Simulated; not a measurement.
# C2H7GeN: atomisation energy in Python

How much energy holds C2H7GeN together? Wanted for C2H7GeN: an atomisation energy.

All numbers are computed with the Python package of the program. Level of theory: B3LYP/def2-TZVP.

## (1) Starting point

Bond lengths: C1–C2 1.263 Å, C2–N3 1.415 Å, C2–Ge4 1.981 Å, C1–H5 1.125 Å, C1–H6 1.129 Å, N3–H7 1.015 Å, N3–H8 1.092 Å, Ge4–H9 1.534 Å, Ge4–H10 1.539 Å, Ge4–H11 1.485 Å. Angles (14 of 15 angles, heavy atoms first): C1–C2–N3 120.0°, C1–C2–Ge4 120.1°, N3–C2–Ge4 119.8°, C2–C1–H5 123.8°, C2–C1–H6 123.5°, C2–N3–H7 124.5°, C2–N3–H8 117.9°, C2–Ge4–H9 105.2°, C2–Ge4–H10 106.9°, C2–Ge4–H11 108.5°, H5–C1–H6 112.7°, H7–N3–H8 117.4°, H9–Ge4–H10 110.4°, H9–Ge4–H11 111.9°.

Input file c2h7gen.xyz:

```xyz
11

C    -1.23940    0.82260   -0.20900
C    -0.30780    0.07570    0.20370
N    -0.30700   -0.38060    1.54290
Ge    1.20810   -0.37320   -0.99000
H    -1.29830    1.22800   -1.25660
H    -2.09360    1.17090    0.44140
H    -1.00480   -0.12940    2.23530
H     0.55060   -0.96600    1.88230
H     0.59540   -0.48830   -2.39120
H     1.75180   -1.73700   -0.52770
H     2.21030    0.72040   -0.91040
```

## (2) The code

Contents of c2h7gen_tae.py:

```python
'''Atomisation energy of C2H7GeN at the given geometry.'''

from collections import Counter

import dft

BASIS = 'def2-TZVP'
FUNCTIONAL = 'B3LYP'


def total_energy(molecule, charge=0, unpaired=0):
    calc = molecule.calculation().basis(gaussian=BASIS).functional(FUNCTIONAL)
    if charge:
        calc = calc.charge(charge)
    if unpaired:
        calc = calc.spin('collinear', total=unpaired)
    report = calc.run().report
    if report['published_state_doubts']:
        print('  doubts:', report['published_state_doubts'])
    return report['free_energy_ev']


def main() -> None:
    system = dft.Crystal.molecule_from_extxyz('c2h7gen.xyz')

    # unpaired electrons of the ground-state atoms
    unpaired = {'C': 2, 'N': 3, 'Ge': 2, 'H': 1}
    counts = Counter(site.symbol for site in system.cartesian_sites)
    atom_energy = {s: total_energy(dft.Crystal.molecule().atom(s, (0, 0, 0)), 0, unpaired[s]) for s in counts}
    whole = total_energy(system, 0, 0)
    for s, e in atom_energy.items():
        print(f'{s:2s} x{counts[s]}  {e:14.5f} eV')
    print(f'C2H7GeN: {whole:.5f} eV')
    split = sum(counts[s] * e for s, e in atom_energy.items()) - whole
    print(f'atomisation energy (no zero-point term): {23.060548 * split:.1f} kcal/mol, {split / sum(counts.values()):.3f} eV an atom')


if __name__ == '__main__':
    main()
```

## (3) The calls as engine input

The package turns the script's settings into the engine's input (first run):

```yaml
crystal:
  periodic: [false, false, false]
  atoms:
    - { symbol: C, position_ang: [0.0, 0.0, 0.0] }
basis:
  gaussian:
    orbitals: def2-TZVP
hamiltonian:
  xc: b3lyp
magnetization:
  spin_polarized: true
  initial_magnetization: 2.0
```

## (4) Running it

Launch:

```
> python c2h7gen_tae.py
```

What it wrote:

```text
C  x2     -1030.20887 eV
N  x1     -1485.84985 eV
Ge x1    -56517.10064 eV
H  x7       -13.66431 eV
C2H7GeN: -60197.81403 eV
atomisation energy (no zero-point term): 894.6 kcal/mol, 3.527 eV an atom
```

Run time: 9.3 s. Hardware: 1 thread of Arm Neoverse V1, shared host; peak memory 0.38 GiB.

## (5) What changed from run to run

The engine's inputs for some of the other runs:

Run 2, against run 1:

```diff
@@ -4 +4 @@
-    - { symbol: C, position_ang: [0.0, 0.0, 0.0] }
+    - { symbol: "N", position_ang: [0.0, 0.0, 0.0] }
@@ -12 +12 @@
-  initial_magnetization: 2.0
+  initial_magnetization: 3.0
```

Run 4, against run 1:

```diff
@@ -4 +4 @@
-    - { symbol: C, position_ang: [0.0, 0.0, 0.0] }
+    - { symbol: H, position_ang: [0.0, 0.0, 0.0] }
@@ -12 +12 @@
-  initial_magnetization: 2.0
+  initial_magnetization: 1.0
```

Run 5, against run 1:

```diff
@@ -4 +4,11 @@
-    - { symbol: C, position_ang: [0.0, 0.0, 0.0] }
+    - { symbol: C, position_ang: [-1.2394, 0.8226, -0.209] }
+    - { symbol: C, position_ang: [-0.3078, 0.0757, 0.2037] }
+    - { symbol: "N", position_ang: [-0.307, -0.3806, 1.5429] }
+    - { symbol: Ge, position_ang: [1.2081, -0.3732, -0.99] }
+    - { symbol: H, position_ang: [-1.2983, 1.228, -1.2566] }
+    - { symbol: H, position_ang: [-2.0936, 1.1709, 0.4414] }
+    - { symbol: H, position_ang: [-1.0048, -0.1294, 2.2353] }
+    - { symbol: H, position_ang: [0.5506, -0.966, 1.8823] }
+    - { symbol: H, position_ang: [0.5954, -0.4883, -2.3912] }
+    - { symbol: H, position_ang: [1.7518, -1.737, -0.5277] }
+    - { symbol: H, position_ang: [2.2103, 0.7204, -0.9104] }
@@ -10,3 +19,0 @@
-magnetization:
-  spin_polarized: true
-  initial_magnetization: 2.0
```

## (6) Run by run

From the records of these 5 runs:

```csv
run,system,unpaired or total moment,energy (eV),<S²>,SCF cycles,CPU time (s)
1,C,2,-1030.2089,2.00,11,0.17
2,N,3,-1485.8499,3.75,11,0.17
3,Ge,2,-56517.1006,2.00,24,1.2
4,H,1,-13.6643,0.75,8,0.06
5,C2H7GeN,not set,-60197.8140,0.00,18,7.3
```

Totals carry meaning only in balanced differences at one level of theory.

## (7) Results

| quantity | value |
| --- | --- |
| atomisation energy, no zero point | 894.6 kcal/mol |
| runs compared | 5 |

In words: Zero-point motion and spin-orbit terms of the atoms are left out, and both would lower it. 894.6 kcal/mol from the electronic energies, without the zero-point term. The geometry is a force-field or estimated start, not a minimum of this method, and the basis set is short of its limit. All parts are taken at fixed geometry, without zero-point energy. b3lyp holds the VWN-RPA fit, as in Gaussian; the form of ORCA and Turbomole is b3lyp5.
